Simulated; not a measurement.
# Dy3Be2Se: one candidate of a structure search, part 3 of 4

The task: take a trial cell of Dy3Be2Se to zero force and stress.

DFT PBE, scalar-relativistic, plane waves, PAW; 4f electrons in the core of a trivalent norm-conserving potential.

### 4 Coarse relaxation, continued

The end of the coarse run is made exact in the group found at a tolerance of 0.06 Å and reduced to its primitive cell.

input.yaml reads:

```yaml
crystal:
  lattice:
    - [5.0418968442, 0.0, 0.0]
    - [-2.5209484221, 4.3664107504, 0.0]
    - [0.0, 0.0, 5.653042197]
  atoms:
    - { symbol: Dy, position: [0.3333333333, 0.6666666667, 0.0] }
    - { symbol: Dy, position: [0.6666666667, 0.3333333333, 0.0] }
    - { symbol: Dy, position: [0.0, 0.0, 0.5] }
    - { symbol: Be, position: [0.3333333333, 0.6666666667, 0.5] }
    - { symbol: Be, position: [0.6666666667, 0.3333333333, 0.5] }
    - { symbol: Se, position: [0.0, 0.0, 0.0] }
basis:
  ecutwfc: 630
kpoints:
  mp_grid: { grid: [6, 6, 4] }
hamiltonian:
  xc: pbe
  pseudopotentials:
    kind: paw
    paw: { Dy: "pseudopotentials/pbe/nc/lanthanide_3plus/Dy.nc.paw" }
scf:
  occupations: { method: gaussian, width: 0.1 }
  lower_state_search: "off"
output:
  forces: true
  stress: true
  eigenvalues: true
relax:
  adjacent_minimum: "off"
  f_tol: 0.04
  max_steps: 70
  cell: { stress_tol: 0.4 }
```

The run is started by

```sh
dft run input.yaml --threads 1 --pin off --max-ram 2560MiB --backend cpu --events-out ev --progress --plain --runs-dir out
```

The log of the run:

```text
Warning: RAYON_NUM_THREADS=1 ignored (pool sized by the plan → 1); use --threads N
Dy: read from a norm-conserving record beside PAW files; such a site has no one-centre terms, and under a hybrid no exact exchange with its core (scaled_semilocal), whatever hamiltonian.pseudopotentials.frozen_core_exchange says
Engine: dft, x86_64-unknown-linux-gnu
Pseudopotentials: kind: paw
Pseudopotential: Dy, nc, valence charge 11, recommended cutoff 625.861884 eV (normal), <dir>
Pseudopotential: Be, paw, valence charge 2, recommended cutoff 420 eV (normal), Be.paw
Pseudopotential: Se, paw, valence charge 16, recommended cutoff 420 eV (normal), Se.paw
Functional definition: PBE
  parameter kappa = 0.804
  parameter beta = 0.06672455060314922
  exchange = pbe_x(kappa = kappa, mu = beta*pi^2/3)
  correlation = pbe_c(beta = beta)
Crystal: 6 atoms, lattice volume = 124.452 Å³
Basis set: ecut = 630 eV, 4517 PW (Γ), exchange–correlation on 90×90×96 points (8 copies of the dense FFT grid, shifted against one another)
Bands: 33, of which v1, the nominal top of the filled ones, is band 27 counted from 1 (26 counted from 0)
Symmetry: 24 space group operations
Space group: P6/mmm (ITA 191), of the structure as read, at distance tolerance 5.0e-5 Å
k-points: 21 of 144
Non-local potential: Dy, projectors of the file, l = 0: 2, l = 1: 2, l = 2: 2, l = 3: 1
Non-local potential: Be, projectors of the file, l = 0: 2, l = 1: 2, l = 2: 1
Non-local potential: Se, projectors of the file, l = 0: 2, l = 1: 2, l = 2: 3, l = 3: 1
PAW form: soft (Blöchl's): semilocal exchange-correlation on the pseudo side does not see the compensation charge
PAW one-centre angular grid: Be, 110 points (default); XC on 64 Gauss nodes
PAW one-centre angular grid: Se, 590 points (default); XC on 64 Gauss nodes
Initial density: superposition of atomic densities (chi_scale 0.1, normalization cell, long waves kept (reshape's long-wave potential 0.01 eV rms))
Initial wavefunctions: pseudopotential atomic-orbital guess
Functional: x = pbe(κ = 0.804, μ = 0.2195149727645171), c = pbe(β = 0.06672455060314922)
SCF iter   1: F=—  HF=-9203.272369 eV  |F-HF|=—  |Δ(HF+E_count)|=         —  Δρ=6.53e-2  dr2=1.55e1  ethr=3.10e-3  ⟨swp⟩=10.7  Hψ=4001  notcnv=0
preconditioner: auto → Kerker (q_TF=auto, 2.366 Å⁻¹)  [metal: Δε(μ)=0.019 eV  Ē_g=4.858 eV  σ=0.100 eV  W_gap=0.11  n_scr=22 (ndim 8)  ℏωp=14.5 eV  f_vac=0.000  D(μ)=5.12/eV (n_scr^D=52)]
SCF iter   2: F=—  HF=-9199.997554 eV  |F-HF|=—  |Δ(HF+E_count)|=    3.27e0  Δρ=3.16e-2  dr2=4.03e0  ethr=3.10e-3  ⟨swp⟩=4.1  Hψ=1787  notcnv=0  defer=24
SCF iter   3: F=—  HF=-9198.737341 eV  |F-HF|=—  |Δ(HF+E_count)|=    1.26e0  Δρ=1.05e-2  dr2=3.52e-1  ethr=3.10e-3  ⟨swp⟩=4.5  Hψ=1759  notcnv=0  defer=24
SCF iter   4: F=—  HF=-9198.621032 eV  |F-HF|=—  |Δ(HF+E_count)|=   1.16e-1  Δρ=4.68e-3  dr2=3.30e-2  ethr=6.64e-4  ⟨swp⟩=3.4  Hψ=1705  notcnv=0  defer=24
SCF iter   5: F=—  HF=-9198.613935 eV  |F-HF|=—  |Δ(HF+E_count)|=   7.10e-3  Δρ=9.87e-4  dr2=1.45e-3  ethr=6.23e-5  ⟨swp⟩=2.5  Hψ=980  notcnv=0  defer=24
SCF iter   6: F=—  HF=-9198.613663 eV  |F-HF|=—  |Δ(HF+E_count)|=   2.72e-4  Δρ=2.23e-4  dr2=7.11e-5  ethr=2.73e-6  ⟨swp⟩=2.8  Hψ=1406  notcnv=0  defer=24
SCF iter   7: F=—  HF=-9198.613766 eV  |F-HF|=—  |Δ(HF+E_count)|=   1.03e-4  Δρ=3.66e-5  dr2=2.56e-6  ethr=1.34e-7  ⟨swp⟩=2.5  Hψ=1310  notcnv=0  defer=24
SCF iter   8: F=-9198.613766 eV  HF=-9198.613766 eV  |F-HF|=6.78e-9  |Δ(HF+E_count)|=   5.18e-7  Δρ=5.75e-6  dr2=4.24e-8  ethr=1.89e-10  ⟨swp⟩=15.9  Hψ=5176  notcnv=0
SCF 1 converged in 8 iterations: F = -9198.613766 eV  dr2 = 4.24e-8
relax step   1: F+E_penalty+E_count = -9198.61376591 eV  Δ(F+E_penalty+E_count) = +0.000e0 eV  max|allowed force component| = 3.951e-17 eV/Å  Δτ_max = 0.0000 Å  P = +0.355 GPa  Ω = 124.452 Å³  (8 SCF iters, dr2 threshold 1.00e-7 eV, accepted)
Crystal: 6 atoms, lattice volume = 126.018 Å³
Basis set: ecut = 630 eV, 4529 PW (Γ), exchange–correlation on 90×90×96 points (8 copies of the dense FFT grid, shifted against one another)
Initial density: handed on by an earlier stage of this run
Initial wavefunctions: those handed on with the density
iter 1 solved again at ethr=4.61e-6 eV; its pass at ethr=3.10e-3 eV (dr2=2.44e-3 eV) is discarded
SCF iter   1: F=—  HF=-9198.613323 eV  |F-HF|=—  |Δ(HF+E_count)|=         —  Δρ=9.39e-4  dr2=2.48e-3  ethr=4.61e-6  ⟨swp⟩=3.0  Hψ=4319  notcnv=0
preconditioner: auto → Kerker (q_TF=auto, 2.362 Å⁻¹)  [metal: Δε(μ)=0.022 eV  Ē_g=4.494 eV  σ=0.100 eV  W_gap=0.12  n_scr=22 (ndim 8)  ℏωp=13.6 eV  f_vac=0.000  D(μ)=2.69/eV (n_scr^D=20)]
SCF iter   2: F=—  HF=-9198.612787 eV  |F-HF|=—  |Δ(HF+E_count)|=   5.36e-4  Δρ=4.84e-4  dr2=7.38e-4  ethr=4.61e-6  ⟨swp⟩=2.0  Hψ=809  notcnv=0
SCF iter   3: F=—  HF=-9198.612543 eV  |F-HF|=—  |Δ(HF+E_count)|=   2.44e-4  Δρ=1.19e-4  dr2=4.34e-5  ethr=1.39e-6  ⟨swp⟩=3.3  Hψ=1261  notcnv=0
SCF iter   4: F=—  HF=-9198.612651 eV  |F-HF|=—  |Δ(HF+E_count)|=   1.08e-4  Δρ=5.76e-5  dr2=5.28e-6  ethr=8.18e-8  ⟨swp⟩=2.9  Hψ=1306  notcnv=0
SCF iter   5: F=-9198.612650 eV  HF=-9198.612650 eV  |F-HF|=1.30e-7  |Δ(HF+E_count)|=   1.18e-6  Δρ=1.19e-5  dr2=3.11e-7  ethr=1.05e-9  ⟨swp⟩=9.1  Hψ=4093  notcnv=0
SCF 2 converged in 5 iterations: F = -9198.612650 eV  dr2 = 3.11e-7
relax step   2: F+E_penalty+E_count = -9198.61265013 eV  Δ(F+E_penalty+E_count) = +1.116e-3 eV  max|allowed force component| = 7.459e-17 eV/Å  Δτ_max = 0.0000 Å  P = -0.428 GPa  Ω = 126.018 Å³  energy of the carried Pulay correction = -7.826e-4 eV  (5 SCF iters, dr2 threshold 5.54e-7 eV, rejected (line search))
Crystal: 6 atoms, lattice volume = 125.158 Å³
iter 1 solved again at ethr=1.13e-6 eV; its pass at ethr=3.10e-3 eV (dr2=5.98e-4 eV) is discarded
SCF iter   1: F=—  HF=-9198.614467 eV  |F-HF|=—  |Δ(HF+E_count)|=         —  Δρ=4.91e-4  dr2=6.71e-4  ethr=1.13e-6  ⟨swp⟩=3.0  Hψ=4143  notcnv=0
preconditioner: auto → Kerker (q_TF=auto, 2.364 Å⁻¹)  [metal: Δε(μ)=0.060 eV  Ē_g=4.505 eV  σ=0.100 eV  W_gap=0.30  n_scr=22 (ndim 8)  ℏωp=13.7 eV  f_vac=0.000  D(μ)=2.60/eV (n_scr^D=20)]
SCF iter   2: F=—  HF=-9198.614320 eV  |F-HF|=—  |Δ(HF+E_count)|=   1.47e-4  Δρ=2.43e-4  dr2=1.84e-4  ethr=1.13e-6  ⟨swp⟩=2.0  Hψ=898  notcnv=0
SCF iter   3: F=—  HF=-9198.614253 eV  |F-HF|=—  |Δ(HF+E_count)|=   6.70e-5  Δρ=6.77e-5  dr2=1.59e-5  ethr=3.47e-7  ⟨swp⟩=3.3  Hψ=1296  notcnv=0
SCF iter   4: F=—  HF=-9198.614266 eV  |F-HF|=—  |Δ(HF+E_count)|=   1.23e-5  Δρ=3.08e-5  dr2=1.62e-6  ethr=3.00e-8  ⟨swp⟩=3.0  Hψ=1342  notcnv=0
SCF iter   5: F=—  HF=-9198.614369 eV  |F-HF|=—  |Δ(HF+E_count)|=   1.04e-4  Δρ=6.37e-6  dr2=6.09e-8  ethr=3.06e-9  ⟨swp⟩=2.8  Hψ=1097  notcnv=0
SCF iter   6: F=-9198.614369 eV  HF=-9198.614369 eV  |F-HF|=1.39e-9  |Δ(HF+E_count)|=   9.01e-9  Δρ=1.02e-6  dr2=9.59e-10  ethr=7.25e-12  ⟨swp⟩=8.4  Hψ=4327  notcnv=0
SCF 3 converged in 6 iterations: F = -9198.614369 eV  dr2 = 9.59e-10
relax step   3: F+E_penalty+E_count = -9198.61436920 eV  Δ(F+E_penalty+E_count) = -6.033e-4 eV  max|allowed force component| = 5.570e-17 eV/Å  Δτ_max = 0.0000 Å  P = -0.004 GPa  Ω = 125.158 Å³  energy of the carried Pulay correction = -3.540e-4 eV  (6 SCF iters, accepted)
Initial wavefunctions: pseudopotential atomic-orbital guess (no wavefunctions were taken with the density)
iter 1 solved again at ethr=2.48e-7 eV; its pass at ethr=3.10e-3 eV (dr2=1.31e-4 eV) is discarded
SCF iter   1: F=—  HF=-9198.614631 eV  |F-HF|=—  |Δ(HF+E_count)|=         —  Δρ=3.03e-5  dr2=3.47e-8  ethr=2.48e-7  ⟨swp⟩=5.6  Hψ=6612  notcnv=0
eigensolver tolerance schedule: the retry pair's looser diagonalisation over-reported the residual by 3784.45 of it (diagonalisation noise at 0.43 of the residual, at the tolerance the schedule requests for it); recorded, not acted on — ethr = c·dr2/N_el stays at c = 1.0e-1
preconditioner: auto → Kerker (q_TF=auto, 2.364 Å⁻¹)  [metal: Δε(μ)=0.059 eV  Ē_g=4.510 eV  σ=0.100 eV  W_gap=0.30  n_scr=22 (ndim 8)  ℏωp=13.7 eV  f_vac=0.000  D(μ)=2.61/eV (n_scr^D=20)]
SCF iter   2: F=—  HF=-9198.614753 eV  |F-HF|=—  |Δ(HF+E_count)|=   1.22e-4  Δρ=1.54e-5  dr2=9.85e-9  ethr=6.54e-11  ⟨swp⟩=4.8  Hψ=1862  notcnv=0
SCF iter   3: F=-9198.614754 eV  HF=-9198.614754 eV  |F-HF|=2.87e-8  |Δ(HF+E_count)|=   1.34e-6  Δρ=2.38e-6  dr2=4.41e-10  ethr=7.25e-12  ⟨swp⟩=11.9  Hψ=3725  notcnv=0
SCF 4 converged in 3 iterations: F = -9198.614754 eV  dr2 = 4.41e-10
relax step   4: F+E_penalty+E_count = -9198.61475407 eV  Δ(F+E_penalty+E_count) = -3.849e-4 eV  max|allowed force component| = 5.570e-17 eV/Å  Δτ_max = 0.0000 Å  P = +0.003 GPa  Ω = 125.158 Å³  stress off target by 1.18e-2 GPa  SCF on the basis re-selected at this cell (its energy is not comparable with the rows above)  (3 SCF iters)
basis re-selected at this cell: Δ(F+E_penalty+E_count) = -3.849e-4 eV, ΔP = +0.007 GPa vs the last step (what re-selecting the basis moved, of the pressure what is left beyond the Pulay correction that the steps carried, after the strain that the cell walked since its last selection, with what the two solves' SCF thresholds leave and, on support functions, any second-order correction that the steps lacked; it is no measure of the basis error at this ecutwfc). This SCF's stress stands 1.18e-2 GPa from its target on what of the cell is left free (relax.cell.stress_tol is 4.00e-1 GPa) and its largest allowed force component is 5.57e-17 eV/Å (relax.f_tol is 4.00e-2 eV/Å): within both
SCF converged after 3 iterations
Free energy (F): -9198.614754 eV
Harris-Foulkes:  -9198.614754 eV  (|F-HF|=2.87e-8)
Internal energy: -9198.601703 eV  (E = F + TS)
E sigma→0 (E₀):  -9198.608229 eV
Entropy (-TS):   -0.013051 eV (-2.175 meV/atom)
Fermi energy:    11.042788 eV
--- Per-component energies (eV) ---
  E_band       = -699.846288
  E_kinetic    = 1025.725786
  E_local      = -4806.659211  (includes V_loc(G=0)·N_el)
  E_nonlocal   = -514.759228
  E_hartree    = 2062.093944
  E_xc         = -1037.690842
  E_vxc        = -743.777067  (∫ρ·V_xc dr)
  E_paw        = -2030.763981  (= ΣΔE_a)
  E_vpaw       = 215.436200  (= ΣTr[D̂ρ^β])
  E_aug_tail   = -0.000074  (compensation charges beyond the density's cutoff)
  E_ewald      = -3896.548095
  E_smearing   = -0.013051  (= −TS)
  E_closure    = -0.000000  (closes the sum)
  Σ components = -9198.614754   (vs F -9198.614754, Δ=0.00e0)
--- Forces (eV/Å), atoms counted from 1 ---
  atom   1  Dy     0.00000000     0.00000000    -0.00000000
  atom   2  Dy     0.00000000    -0.00000000     0.00000000
  atom   3  Dy    -0.00000000     0.00000000     0.00000000
  atom   4  Be    -0.00000000    -0.00000000    -0.00000000
  atom   5  Be     0.00000000     0.00000000     0.00000000
  atom   6  Se    -0.00000000     0.00000000     0.00000000
  max |Σ_I F_I| component: 4.63e-18 eV/Å
--- Stress (GPa, compression-positive) ---
       -0.001632       0.000000      -0.000000
        0.000000      -0.001632       0.000000
       -0.000000       0.000000       0.011772
  P = ⅓ Tr σ = 0.0028 GPa (0.028 kbar)
--- Band table (eV; the first three rows and the last of 21) ---
  k-point 0: bands = ["-38.0393", "-38.0393", "-38.0238", "-38.0150", "-38.0150", "-36.8086", "-36.7617", "-36.4803", "-13.2719", "-13.2719", "-12.7116", "-12.5959", "-12.5959", "-12.4482", "-12.1232", "-12.0822", "-12.0822", "-3.7445", "5.1649", "5.9198", "5.9198", "6.9554", "9.4740", "9.4740", "10.8106", "11.0538", "11.2985", "11.2985", "11.4312", "11.4312", "11.5032", "13.1334", "13.1334"]
  k-point 1: bands = ["-38.0393", "-38.0393", "-38.0233", "-38.0150", "-38.0150", "-36.8086", "-36.7623", "-36.4803", "-13.2718", "-13.2718", "-12.7019", "-12.5937", "-12.5937", "-12.4719", "-12.1229", "-12.0844", "-12.0844", "-3.6158", "5.1531", "5.8512", "5.8512", "6.6412", "9.1117", "9.1117", "9.7360", "11.1492", "11.2421", "11.8099", "11.8099", "12.0613", "12.0613", "13.1370", "13.1370"]
  k-point 2: bands = ["-38.0393", "-38.0393", "-38.0228", "-38.0150", "-38.0150", "-36.8086", "-36.7630", "-36.4803", "-13.2716", "-13.2716", "-12.6899", "-12.5913", "-12.5913", "-12.4977", "-12.1226", "-12.0866", "-12.0866", "-3.4803", "4.9287", "5.7863", "5.7863", "6.8683", "8.4683", "8.8654", "8.8654", "11.3299", "11.9293", "12.3029", "12.3029", "12.4656", "12.8482", "12.8482", "13.1485"]
  k-point 20: bands = ["-38.0397", "-38.0397", "-38.0222", "-38.0150", "-38.0150", "-36.8084", "-36.6233", "-36.6233", "-13.5267", "-12.6955", "-12.6955", "-12.6646", "-12.6143", "-12.6143", "-12.2985", "-12.2985", "-11.8494", "-3.1521", "5.2644", "5.9012", "5.9012", "7.6738", "7.6738", "8.9332", "9.7964", "9.7964", "10.8825", "10.9317", "10.9317", "11.6104", "11.6104", "13.1457", "14.2291"]
--- Relaxed structure (3 steps of the walk, 2 accepted, 1 SCFs on fresh bases) ---
  F+E_penalty+E_count = -9198.61475407 eV   max|allowed force component| = 5.570e-17 eV/Å   (the final SCF, on the basis selected at the relaxed cell)
  cell:  # Å, volume = 125.1585 Å³
    - [5.055133411221961, -1.037288538557753e-33, 5.186442692788765e-34]
    - [-2.5275667056109805, 4.377873953637705, -5.961914691814814e-34]
    - [5.8151089362679e-34, -4.361331702200925e-34, 5.655412782600798]
  atoms:
    - { symbol: Dy, position: [0.3333333333333333, 0.6666666666666666, 5.345529420184391e-51] }
    - { symbol: Dy, position: [0.6666666666666666, 0.3333333333333333, 5.345529420184391e-51] }
    - { symbol: Dy, position: [1.5599538859542017e-35, 2.695479778527957e-35, 0.5] }
    - { symbol: Be, position: [0.3333333333333333, 0.6666666666666666, 0.5] }
    - { symbol: Be, position: [0.6666666666666666, 0.3333333333333333, 0.5] }
    - { symbol: Se, position: [-2.8508312061824543e-35, -6.126090405745356e-35, 0.0] }
```

Wall time 2.5 min (1 thread of Intel Xeon at 2.50GHz (Skylake/Cascade Lake), shared host); peak memory 0.5 GiB.

The steps of the relaxation:

```csv
step,energy from step 1 (eV/cell),largest force component (eV/Å),pressure (GPa),volume (Å³)
1,0.0000,0.0000,0.35,124.45
2,0.0011,0.0000,-0.43,126.02
3,-0.0006,0.0000,0.00,125.16
4,-0.0010,0.0000,0.00,125.16
```

Step 1 is the start. Step 4 repeats the geometry before it on a plane-wave basis chosen anew for that cell, so its energy need not be comparable with the rows above. Step 2 was tried and not accepted.

|  | before | after | change |
| --- | --- | --- | --- |
| a (Å) | 5.042 | 5.055 | +0.3 % |
| b (Å) | 5.042 | 5.055 | +0.3 % |
| c (Å) | 5.653 | 5.655 | 0.0 % |
| volume (Å³/atom) | 20.74 | 20.86 | +0.6 % |
| shortest distance (Å) | 2.827 | 2.828 | 0.0 % |
| space group (0.01 Å) | P6/mmm | P6/mmm | same |

The run keeps the 24 symmetry operations of the start, so it could not have lowered the symmetry.

[end of part 3 of 4]
